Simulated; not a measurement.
**Lu2Au: from a guess to a relaxed structure**

Aim: relax a trial structure of Lu2Au and see where it ends.

Computed with an electronic-structure code (DFT PBE, scalar-relativistic, plane waves, PAW, unless a step's input says otherwise).

2 further runs of the same task are left out: 1 that didn't finish, 1 set aside as unsound or not needed.

### Step 1. Starting point

The structure is cubic, space group Fm-3m (No. 225). Conventional cell: a = 6.742 Å, b = 6.742 Å, c = 6.742 Å, α = 90.00°, β = 90.00°, γ = 90.00°. Lu (site symmetry -43m) is surrounded by 4 Au at 2.92 Å. Around Au (site symmetry m-3m) lie 8 Lu at 2.92 Å.

As a file:

```cif
data_structure
_symmetry_space_group_name_H-M 'Fm-3m'
_symmetry_Int_Tables_number 225
_cell_length_a 6.7420
_cell_length_b 6.7420
_cell_length_c 6.7420
_cell_angle_alpha 90.000
_cell_angle_beta 90.000
_cell_angle_gamma 90.000
_cell_volume 306.46
loop_
_atom_site_label
_atom_site_type_symbol
_atom_site_symmetry_multiplicity
_atom_site_Wyckoff_symbol
_atom_site_fract_x
_atom_site_fract_y
_atom_site_fract_z
_atom_site_occupancy
Lu1 Lu 8 c 0.25000 0.75000 0.75000 1
Au1 Au 4 a 0.00000 0.00000 0.00000 1
```

A structure generator made this guess: random cell by space group and Wyckoff sites (Fm-3m, No. 225). Lengths come from tabulated atomic sizes and are only a guess.

### Step 2. Probe: one point on a coarse mesh

The input, input.yaml:

```yaml
crystal:
  lattice:
    - [0.0, 3.37101409, 3.37101409]
    - [3.37101409, 0.0, 3.37101409]
    - [3.37101409, 3.37101409, 0.0]
  atoms:
    - { symbol: Lu, position: [0.25, 0.25, 0.25] }
    - { symbol: Lu, position: [0.75, 0.75, 0.75] }
    - { symbol: Au, position: [0.0, 0.0, 0.0] }
basis:
  ecutwfc: 420
kpoints:
  mp_grid: { grid: [4, 4, 4] }
hamiltonian:
  xc: pbe
scf:
  occupations: { method: gaussian, width: 0.1 }
  lower_state_search: "off"
output:
  forces: true
  stress: true
  eigenvalues: true
```

Launch:

```
$ dft run input.yaml --threads 1 --pin off --max-ram 2048MiB --backend cpu --events-out ev --progress --plain --runs-dir out
```

Log (excerpt; [...] marks lines left out):

```text
[...]
SCF converged after 7 iterations
Free energy (F): -42615.565001 eV
[...]
E sigma→0 (E₀):  -42615.559010 eV
Entropy (-TS):   -0.011982 eV (-3.994 meV/atom)
Fermi energy:    15.254534 eV
[...]
--- Forces (eV/Å), atoms counted from 1 ---
  atom   1  Lu    -0.00000000    -0.00000000     0.00000000
  atom   2  Lu    -0.00000000     0.00000000     0.00000000
  atom   3  Au    -0.00000000     0.00000000    -0.00000000
[...]
--- Stress (GPa, compression-positive) ---
        4.842037      -0.000000      -0.000000
        0.000000       4.842037      -0.000000
        0.000000       0.000000       4.842037
  P = ⅓ Tr σ = 4.8420 GPa (48.420 kbar)
--- Band table (eV; the first three rows and the last of 8) ---
[...]
```

Wall time 2.2 s (1 thread of Arm Neoverse V1, shared host); peak memory 0.33 GiB.

From the probe: pressure 4.8 GPa, largest force 0.00 eV/Å, gap on this mesh none (metal). A guess like this is first relaxed loosely on the coarse mesh.

### Step 3. A loose first relaxation

input.yaml: that of step 2 with these lines changed.

```diff
@@ -22 +22,6 @@
   eigenvalues: true
+relax:
+  adjacent_minimum: "off"
+  f_tol: 0.04
+  max_steps: 70
+  cell: { stress_tol: 0.4 }
```

Launch:

```
$ dft run input.yaml --threads 1 --pin off --max-ram 2048MiB --backend cpu --events-out ev --progress --plain --runs-dir out
```

Log:

```text
Warning: RAYON_NUM_THREADS=1 ignored (pool sized by the plan → 1); use --threads N
Engine: dft, aarch64-unknown-linux-gnu
Pseudopotentials: kind: paw
Pseudopotential: Lu, paw, valence charge 25, recommended cutoff 420 eV (normal), Lu.paw
Pseudopotential: Au, paw, valence charge 19, recommended cutoff 420 eV (normal), Au.paw
Functional definition: PBE
  parameter kappa = 0.804
  parameter beta = 0.06672455060314922
  exchange = pbe_x(kappa = kappa, mu = beta*pi^2/3)
  correlation = pbe_c(beta = beta)
Crystal: 3 atoms, lattice volume = 76.615 Å³
Basis set: ecut = 420 eV, 1459 PW (Γ), exchange–correlation on 64×64×64 points (8 copies of the dense FFT grid, shifted against one another)
Bands: 42, of which v1, the nominal top of the filled ones, is band 35 counted from 1 (34 counted from 0)
Symmetry: 48 space group operations
Space group: Fm-3m (ITA 225), of the structure as read, at distance tolerance 4.2e-5 Å
k-points: 8 of 64
Non-local potential: Lu, projectors of the file, l = 0: 3, l = 1: 2, l = 2: 2, l = 3: 3
Non-local potential: Au, projectors of the file, l = 0: 3, l = 1: 2, l = 2: 2, l = 3: 1
PAW form: soft (Blöchl's): semilocal exchange-correlation on the pseudo side does not see the compensation charge
PAW one-centre angular grid: Lu, 590 points (default); XC on 64 Gauss nodes
PAW one-centre angular grid: Au, 590 points (default); XC on 64 Gauss nodes
Initial density: superposition of atomic densities (neutral atoms: chi_scale 0, normalization atom), corrected by the library's trained network
Initial wavefunctions: pseudopotential atomic-orbital guess
Functional: x = pbe(κ = 0.804, μ = 0.2195149727645171), c = pbe(β = 0.06672455060314922)
SCF iter   1: F=—  HF=-42615.566172 eV  |F-HF|=—  |Δ(HF+E_count)|=         —  Δρ=1.75e-3  dr2=3.57e-3  ethr=1.77e-3  ⟨swp⟩=6.0  Hψ=1505  notcnv=0
preconditioner: auto → LDOS  [metal: Δε(μ)=0.033 eV  Ē_g=12.123 eV  σ=0.100 eV  W_gap=0.18  n_scr=26 (ndim 8)  ℏωp=32.0 eV  f_vac=0.035  D(μ)=2.40/eV (n_scr^D=14)  β→1.0]
SCF iter   2: F=—  HF=-42615.565624 eV  |F-HF|=—  |Δ(HF+E_count)|=   5.48e-4  Δρ=1.80e-3  dr2=2.74e-3  ethr=5.17e-6  ⟨swp⟩=3.0  Hψ=913  notcnv=0
SCF iter   3: F=—  HF=-42615.564999 eV  |F-HF|=—  |Δ(HF+E_count)|=   6.25e-4  Δρ=3.33e-4  dr2=7.51e-5  ethr=3.97e-6  ⟨swp⟩=2.0  Hψ=583  notcnv=0
SCF iter   4: F=—  HF=-42615.565015 eV  |F-HF|=—  |Δ(HF+E_count)|=   1.63e-5  Δρ=1.63e-4  dr2=1.78e-5  ethr=1.09e-7  ⟨swp⟩=3.4  Hψ=819  notcnv=0
SCF iter   5: F=—  HF=-42615.565003 eV  |F-HF|=—  |Δ(HF+E_count)|=   1.28e-5  Δρ=7.26e-5  dr2=3.30e-6  ethr=2.58e-8  ⟨swp⟩=3.0  Hψ=695  notcnv=0
SCF iter   6: F=—  HF=-42615.565001 eV  |F-HF|=—  |Δ(HF+E_count)|=   1.26e-6  Δρ=2.55e-5  dr2=4.28e-7  ethr=4.78e-9  ⟨swp⟩=2.9  Hψ=746  notcnv=0
SCF iter   7: F=-42615.565001 eV  HF=-42615.565001 eV  |F-HF|=1.93e-9  |Δ(HF+E_count)|=   6.41e-8  Δρ=3.60e-6  dr2=1.12e-8  ethr=1.45e-10  ⟨swp⟩=12.0  Hψ=2276  notcnv=0
SCF 1 converged in 7 iterations: F = -42615.565001 eV  dr2 = 1.12e-8
relax step   1: F+E_penalty+E_count = -42615.56500148 eV  Δ(F+E_penalty+E_count) = +0.000e0 eV  max|allowed force component| = 4.009e-17 eV/Å  Δτ_max = 0.0000 Å  P = +4.842 GPa  Ω = 76.615 Å³  (7 SCF iters, dr2 threshold 1.00e-7 eV, accepted)
Crystal: 3 atoms, lattice volume = 86.503 Å³
Basis set: ecut = 420 eV, 1687 PW (Γ), exchange–correlation on 64×64×64 points (8 copies of the dense FFT grid, shifted against one another)
Initial density: handed on by an earlier stage of this run
Initial wavefunctions: those handed on with the density
iter 1 solved again at ethr=1.44e-3 eV; its pass at ethr=3.10e-3 eV (dr2=9.95e-1 eV) is discarded
SCF iter   1: F=—  HF=-42615.816929 eV  |F-HF|=—  |Δ(HF+E_count)|=         —  Δρ=2.31e-2  dr2=1.01e0  ethr=1.44e-3  ⟨swp⟩=1.2  Hψ=2388  notcnv=0
preconditioner: auto → LDOS  [insulator: Δε(μ)=0.298 eV  Ē_g=11.959 eV  σ=0.100 eV  W_gap=0.65  n_scr=26 (ndim 8)  ℏωp=30.1 eV  f_vac=0.054  D(μ)=2.84/eV (n_scr^D=14)  ε∞_Penn≈7.4  β→1.0]
SCF iter   2: F=—  HF=-42615.911470 eV  |F-HF|=—  |Δ(HF+E_count)|=   9.45e-2  Δρ=4.09e-2  dr2=1.82e0  ethr=1.44e-3  ⟨swp⟩=4.1  Hψ=892  notcnv=0
SCF iter   3: F=—  HF=-42615.601908 eV  |F-HF|=—  |Δ(HF+E_count)|=   3.10e-1  Δρ=1.58e-2  dr2=2.22e-1  ethr=1.44e-3  ⟨swp⟩=2.6  Hψ=621  notcnv=0  defer=11
SCF iter   4: F=—  HF=-42615.569926 eV  |F-HF|=—  |Δ(HF+E_count)|=   3.20e-2  Δρ=3.71e-3  dr2=1.33e-2  ethr=3.21e-4  ⟨swp⟩=3.0  Hψ=759  notcnv=0  defer=11
SCF iter   5: F=—  HF=-42615.564975 eV  |F-HF|=—  |Δ(HF+E_count)|=   4.95e-3  Δρ=1.13e-3  dr2=7.69e-4  ethr=1.93e-5  ⟨swp⟩=3.1  Hψ=829  notcnv=0  defer=12
SCF iter   6: F=—  HF=-42615.565046 eV  |F-HF|=—  |Δ(HF+E_count)|=   7.07e-5  Δρ=7.62e-4  dr2=8.19e-4  ethr=1.11e-6  ⟨swp⟩=3.1  Hψ=881  notcnv=0  defer=13
SCF iter   7: F=—  HF=-42615.564708 eV  |F-HF|=—  |Δ(HF+E_count)|=   3.38e-4  Δρ=3.84e-4  dr2=1.86e-4  ethr=1.11e-6  ⟨swp⟩=2.9  Hψ=700  notcnv=0  defer=13
SCF iter   8: F=—  HF=-42615.564600 eV  |F-HF|=—  |Δ(HF+E_count)|=   1.08e-4  Δρ=7.02e-5  dr2=6.23e-6  ethr=2.70e-7  ⟨swp⟩=3.2  Hψ=844  notcnv=0  defer=13
SCF iter   9: F=-42615.564596 eV  HF=-42615.564597 eV  |F-HF|=1.79e-7  |Δ(HF+E_count)|=   3.44e-6  Δρ=1.03e-5  dr2=1.10e-7  ethr=4.35e-10  ⟨swp⟩=13.4  Hψ=2803  notcnv=0
SCF 2 converged in 9 iterations: F = -42615.564596 eV  dr2 = 1.10e-7
relax step   2: F+E_penalty+E_count = -42615.56459648 eV  Δ(F+E_penalty+E_count) = +4.050e-4 eV  max|allowed force component| = 1.141e-16 eV/Å  Δτ_max = 0.0000 Å  P = -3.830 GPa  Ω = 86.503 Å³  energy of the carried Pulay correction = -3.059e-3 eV  (9 SCF iters, dr2 threshold 3.00e-7 eV, accepted)
Crystal: 3 atoms, lattice volume = 81.839 Å³
Basis set: ecut = 420 eV, 1639 PW (Γ), exchange–correlation on 64×64×64 points (8 copies of the dense FFT grid, shifted against one another)
iter 1 solved again at ethr=3.18e-4 eV; its pass at ethr=3.10e-3 eV (dr2=2.19e-1 eV) is discarded
SCF iter   1: F=—  HF=-42615.679366 eV  |F-HF|=—  |Δ(HF+E_count)|=         —  Δρ=1.15e-2  dr2=2.23e-1  ethr=3.18e-4  ⟨swp⟩=1.9  Hψ=2247  notcnv=0
preconditioner: auto → LDOS  [metal: Δε(μ)=0.046 eV  Ē_g=12.039 eV  σ=0.100 eV  W_gap=0.25  n_scr=26 (ndim 8)  ℏωp=31.0 eV  f_vac=0.038  D(μ)=2.51/eV (n_scr^D=14)  β→1.0]
SCF iter   2: F=—  HF=-42615.684735 eV  |F-HF|=—  |Δ(HF+E_count)|=   5.37e-3  Δρ=1.61e-2  dr2=2.48e-1  ethr=3.18e-4  ⟨swp⟩=3.5  Hψ=685  notcnv=0
SCF iter   3: F=—  HF=-42615.633937 eV  |F-HF|=—  |Δ(HF+E_count)|=   5.08e-2  Δρ=4.15e-3  dr2=1.33e-2  ethr=3.18e-4  ⟨swp⟩=2.9  Hψ=626  notcnv=0  defer=10
SCF iter   4: F=—  HF=-42615.630517 eV  |F-HF|=—  |Δ(HF+E_count)|=   3.42e-3  Δρ=7.26e-4  dr2=3.19e-4  ethr=1.93e-5  ⟨swp⟩=3.0  Hψ=772  notcnv=0  defer=10
SCF iter   5: F=—  HF=-42615.630528 eV  |F-HF|=—  |Δ(HF+E_count)|=   1.04e-5  Δρ=3.50e-4  dr2=6.70e-5  ethr=4.62e-7  ⟨swp⟩=3.0  Hψ=826  notcnv=0  defer=10
SCF iter   6: F=—  HF=-42615.630461 eV  |F-HF|=—  |Δ(HF+E_count)|=   6.63e-5  Δρ=1.59e-4  dr2=1.88e-5  ethr=9.71e-8  ⟨swp⟩=3.1  Hψ=795  notcnv=0  defer=10
SCF iter   7: F=—  HF=-42615.630451 eV  |F-HF|=—  |Δ(HF+E_count)|=   1.04e-5  Δρ=4.15e-5  dr2=1.08e-6  ethr=2.72e-8  ⟨swp⟩=3.2  Hψ=797  notcnv=0  defer=10
SCF iter   8: F=-42615.630451 eV  HF=-42615.630451 eV  |F-HF|=9.69e-9  |Δ(HF+E_count)|=   1.21e-7  Δρ=7.01e-6  dr2=3.42e-8  ethr=4.35e-10  ⟨swp⟩=13.5  Hψ=2274  notcnv=0
SCF 3 converged in 8 iterations: F = -42615.630451 eV  dr2 = 3.42e-8
relax step   3: F+E_penalty+E_count = -42615.63045101 eV  Δ(F+E_penalty+E_count) = -6.585e-2 eV  max|allowed force component| = 3.392e-17 eV/Å  Δτ_max = 0.0000 Å  P = -0.426 GPa  Ω = 81.839 Å³  energy of the carried Pulay correction = -1.663e-3 eV  (8 SCF iters, dr2 threshold 3.00e-7 eV, accepted)
Crystal: 3 atoms, lattice volume = 81.290 Å³
iter 1 solved again at ethr=3.90e-6 eV; its pass at ethr=3.10e-3 eV (dr2=2.69e-3 eV) is discarded
SCF iter   1: F=—  HF=-42615.632026 eV  |F-HF|=—  |Δ(HF+E_count)|=         —  Δρ=1.37e-3  dr2=3.19e-3  ethr=3.90e-6  ⟨swp⟩=3.2  Hψ=1715  notcnv=0
preconditioner: auto → LDOS  [insulator: Δε(μ)=0.342 eV  Ē_g=12.038 eV  σ=0.100 eV  W_gap=0.57  n_scr=26 (ndim 8)  ℏωp=31.1 eV  f_vac=0.041  D(μ)=2.63/eV (n_scr^D=14)  ε∞_Penn≈7.7  β→1.0]
SCF iter   2: F=—  HF=-42615.632092 eV  |F-HF|=—  |Δ(HF+E_count)|=   6.61e-5  Δρ=1.99e-3  dr2=3.76e-3  ethr=3.90e-6  ⟨swp⟩=2.0  Hψ=609  notcnv=0
SCF iter   3: F=—  HF=-42615.631336 eV  |F-HF|=—  |Δ(HF+E_count)|=   7.56e-4  Δρ=5.45e-4  dr2=2.27e-4  ethr=3.90e-6  ⟨swp⟩=2.5  Hψ=588  notcnv=0
SCF iter   4: F=—  HF=-42615.631279 eV  |F-HF|=—  |Δ(HF+E_count)|=   5.69e-5  Δρ=9.11e-5  dr2=6.45e-6  ethr=3.29e-7  ⟨swp⟩=3.0  Hψ=866  notcnv=0
SCF iter   5: F=—  HF=-42615.631277 eV  |F-HF|=—  |Δ(HF+E_count)|=   1.88e-6  Δρ=6.78e-5  dr2=2.09e-6  ethr=9.35e-9  ⟨swp⟩=3.1  Hψ=800  notcnv=0
SCF iter   6: F=-42615.631275 eV  HF=-42615.631275 eV  |F-HF|=2.15e-7  |Δ(HF+E_count)|=   1.85e-6  Δρ=1.52e-5  dr2=1.54e-7  ethr=4.35e-10  ⟨swp⟩=8.6  Hψ=2674  notcnv=0
SCF 4 converged in 6 iterations: F = -42615.631275 eV  dr2 = 1.54e-7
relax step   4: F+E_penalty+E_count = -42615.63127474 eV  Δ(F+E_penalty+E_count) = -8.237e-4 eV  max|allowed force component| = 1.677e-17 eV/Å  Δτ_max = 0.0000 Å  P = +0.046 GPa  Ω = 81.290 Å³  energy of the carried Pulay correction = -1.494e-3 eV  (6 SCF iters, dr2 threshold 3.00e-7 eV, accepted)
Basis set: ecut = 420 eV, 1639 PW (Γ), exchange–correlation on 72×72×72 points (8 copies of the dense FFT grid, shifted against one another)
Initial wavefunctions: pseudopotential atomic-orbital guess (no wavefunctions were taken with the density)
iter 1 solved again at ethr=2.31e-8 eV; its pass at ethr=3.10e-3 eV (dr2=1.59e-5 eV) is discarded
SCF iter   1: F=—  HF=-42615.632733 eV  |F-HF|=—  |Δ(HF+E_count)|=         —  Δρ=2.00e-4  dr2=1.76e-6  ethr=2.31e-8  ⟨swp⟩=5.1  Hψ=2911  notcnv=0
preconditioner: auto → LDOS  [insulator: Δε(μ)=0.344 eV  Ē_g=12.037 eV  σ=0.100 eV  W_gap=0.58  n_scr=26 (ndim 8)  ℏωp=31.1 eV  f_vac=0.041  D(μ)=2.64/eV (n_scr^D=14)  ε∞_Penn≈7.7  β→1.0]
SCF iter   2: F=—  HF=-42615.632922 eV  |F-HF|=—  |Δ(HF+E_count)|=   1.89e-4  Δρ=1.01e-4  dr2=5.50e-6  ethr=2.55e-9  ⟨swp⟩=3.6  Hψ=917  notcnv=0
SCF iter   3: F=—  HF=-42615.632912 eV  |F-HF|=—  |Δ(HF+E_count)|=   1.03e-5  Δρ=2.87e-5  dr2=4.31e-7  ethr=2.55e-9  ⟨swp⟩=3.5  Hψ=830  notcnv=0
SCF iter   4: F=—  HF=-42615.632912 eV  |F-HF|=—  |Δ(HF+E_count)|=   2.96e-7  Δρ=5.93e-6  dr2=3.51e-8  ethr=6.24e-10  ⟨swp⟩=3.2  Hψ=730  notcnv=0
SCF iter   5: F=—  HF=-42615.632912 eV  |F-HF|=—  |Δ(HF+E_count)|=   1.07e-8  Δρ=3.70e-6  dr2=1.18e-8  ethr=5.09e-11  ⟨swp⟩=2.5  Hψ=680  notcnv=0
SCF iter   6: F=-42615.632912 eV  HF=-42615.632912 eV  |F-HF|=5.09e-10  |Δ(HF+E_count)|=  9.17e-10  Δρ=9.47e-7  dr2=7.18e-10  ethr=2.78e-12  ⟨swp⟩=6.0  Hψ=2081  notcnv=0
SCF 5 converged in 6 iterations: F = -42615.632912 eV  dr2 = 7.18e-10
relax step   5: F+E_penalty+E_count = -42615.63291191 eV  Δ(F+E_penalty+E_count) = -1.637e-3 eV  max|allowed force component| = 3.489e-17 eV/Å  Δτ_max = 0.0000 Å  P = +0.057 GPa  Ω = 81.290 Å³  stress off target by 5.66e-2 GPa  SCF on the basis re-selected at this cell (its energy is not comparable with the rows above)  (6 SCF iters)
basis re-selected at this cell: Δ(F+E_penalty+E_count) = -1.637e-3 eV, ΔP = +0.011 GPa vs the last step (what re-selecting the basis moved, of the pressure what is left beyond the Pulay correction that the steps carried, after the strain that the cell walked since its last selection, with what the two solves' SCF thresholds leave and, on support functions, any second-order correction that the steps lacked; it is no measure of the basis error at this ecutwfc). The dense FFT grid was sized anew with the basis: this SCF ran on 36×36×36 points, the steps before it on 32×32×32, so part of this shift can come from that change (see relax.cell in the input reference). This SCF's stress stands 5.66e-2 GPa from its target on what of the cell is left free (relax.cell.stress_tol is 4.00e-1 GPa) and its largest allowed force component is 3.49e-17 eV/Å (relax.f_tol is 4.00e-2 eV/Å): within both
SCF converged after 6 iterations
Free energy (F): -42615.632912 eV
Harris-Foulkes:  -42615.632912 eV  (|F-HF|=5.09e-10)
Internal energy: -42615.619704 eV  (E = F + TS)
E sigma→0 (E₀):  -42615.626308 eV
Entropy (-TS):   -0.013208 eV (-4.403 meV/atom)
Fermi energy:    14.249124 eV
--- Per-component energies (eV) ---
  E_band       = -355.468931
  E_kinetic    = 1436.818040
  E_local      = -16236.039332  (includes V_loc(G=0)·N_el)
  E_nonlocal   = 1222.777230
  E_hartree    = 6832.984282
  E_xc         = -664.633527
  E_vxc        = -792.140176  (∫ρ·V_xc dr)
  E_paw        = -24452.448099  (= ΣΔE_a)
  E_vpaw       = 347.147581  (= ΣTr[D̂ρ^β])
  E_aug_tail   = 0.001441  (compensation charges beyond the density's cutoff)
  E_ewald      = -10755.079739
  E_smearing   = -0.013208  (= −TS)
  E_closure    = -0.000000  (closes the sum)
  Σ components = -42615.632912   (vs F -42615.632912, Δ=0.00e0)
--- Forces (eV/Å), atoms counted from 1 ---
  atom   1  Lu    -0.00000000    -0.00000000     0.00000000
  atom   2  Lu    -0.00000000     0.00000000    -0.00000000
  atom   3  Au     0.00000000     0.00000000     0.00000000
  max |Σ_I F_I| component: 3.70e-17 eV/Å
--- Stress (GPa, compression-positive) ---
        0.056618       0.000000       0.000000
        0.000000       0.056618       0.000000
        0.000000       0.000000       0.056618
  P = ⅓ Tr σ = 0.0566 GPa (0.566 kbar)
--- Band table (eV; the first three rows and the last of 8) ---
  k-point 0: bands = ["-92.4291", "-43.7953", "-43.7953", "-43.7953", "-42.4544", "-42.4233", "-13.2285", "-13.2285", "-13.2285", "-13.0100", "-13.0100", "-13.0100", "6.9604", "8.8084", "8.8084", "8.8084", "8.8149", "8.8149", "8.8149", "8.8239", "8.8260", "8.8260", "8.8260", "8.8521", "8.8521", "8.8521", "8.8523", "8.9934", "8.9934", "9.0785", "9.0785", "9.0785", "13.2325", "13.2325", "13.2325", "15.0141", "15.0141", "17.7087", "19.3347", "19.3347", "19.3347", "20.8287"]
  k-point 1: bands = ["-92.4291", "-43.7962", "-43.7953", "-43.7953", "-42.4490", "-42.4277", "-13.1992", "-13.1976", "-13.1976", "-13.0513", "-13.0432", "-13.0432", "7.6513", "8.6618", "8.7248", "8.7248", "8.8104", "8.8104", "8.8131", "8.8171", "8.8171", "8.8205", "8.8326", "8.8387", "8.8387", "8.8439", "8.8469", "9.0517", "9.0517", "9.1538", "9.1713", "9.1713", "12.3749", "13.6709", "13.6709", "15.2342", "15.2342", "17.4163", "18.1013", "18.1013", "18.1141", "18.7156"]
  k-point 2: bands = ["-92.4291", "-43.7970", "-43.7953", "-43.7953", "-42.4388", "-42.4368", "-13.1358", "-13.1263", "-13.1237", "-13.1237", "-13.1195", "-13.1195", "8.3118", "8.6730", "8.6730", "8.7302", "8.8099", "8.8099", "8.8125", "8.8141", "8.8141", "8.8255", "8.8255", "8.8326", "8.8351", "8.8357", "8.9881", "9.0465", "9.0465", "9.2895", "9.2895", "9.3956", "11.1717", "14.2206", "14.2206", "15.9765", "15.9765", "16.0219", "16.6123", "16.6123", "16.9453", "17.5918"]
  k-point 7: bands = ["-92.4291", "-43.7965", "-43.7965", "-43.7954", "-42.4374", "-42.4374", "-13.2797", "-13.2696", "-13.1230", "-13.1230", "-12.9786", "-12.9742", "8.5197", "8.5197", "8.6662", "8.6697", "8.7084", "8.7511", "8.7977", "8.8158", "8.8158", "8.8403", "8.8403", "8.8421", "8.8572", "8.8601", "9.0593", "9.0593", "9.1239", "9.2276", "9.4147", "9.7007", "12.3023", "12.3023", "13.9686", "15.2518", "15.4314", "15.4314", "16.9541", "17.4401", "17.4401", "18.2056"]
--- Relaxed structure (4 steps of the walk, 4 accepted, 1 SCFs on fresh bases) ---
  F+E_penalty+E_count = -42615.63291191 eV   max|allowed force component| = 3.489e-17 eV/Å   (the final SCF, on the basis selected at the relaxed cell)
  cell:  # Å, volume = 81.2899 Å³
    - [-1.0127051915379984e-33, 3.4382353810147426, 3.4382353810147426]
    - [3.438235381014743, -2.7260240375991407e-33, 3.4382353810147426]
    - [3.438235381014743, 3.4382353810147426, -2.4776246509954807e-33]
  atoms:
    - { symbol: Lu, position: [0.24999999999999994, 0.25, 0.25] }
    - { symbol: Lu, position: [0.7499999999999997, 0.7500000000000001, 0.7500000000000001] }
    - { symbol: Au, position: [2.0423225246525198e-33, -1.918933135338626e-33, -6.6549928263791955e-34] }
```

Run time: 13 s. Hardware: 1 thread of Arm Neoverse V1, shared host; peak memory 0.35 GiB.

Relaxation path:

```csv
step,energy from step 1 (eV/cell),largest force component (eV/Å),pressure (GPa),volume (Å³)
1,0.0000,0.0000,4.84,76.61
2,0.0004,0.0000,-3.83,86.50
3,-0.0654,0.0000,-0.43,81.84
4,-0.0663,0.0000,0.05,81.29
5,-0.0679,0.0000,0.06,81.29
```

Step 1 is the start. Step 5 repeats the geometry before it on a plane-wave basis chosen anew for that cell, so its energy need not be comparable with the rows above.

Lengths and angles in the start's conventional setting:

|  | before | after | change |
| --- | --- | --- | --- |
| a (Å) | 6.742 | 6.876 | +2.0 % |
| b (Å) | 6.742 | 6.876 | +2.0 % |
| c (Å) | 6.742 | 6.876 | +2.0 % |
| volume (Å³/atom) | 25.54 | 27.10 | +6.1 % |
| shortest distance (Å) | 2.919 | 2.978 | +2.0 % |
| space group (0.01 Å) | Fm-3m | Fm-3m | same |

The run keeps the 48 symmetry operations of the start, so it could not have lowered the symmetry.

(Continued in part 2 of 2.)
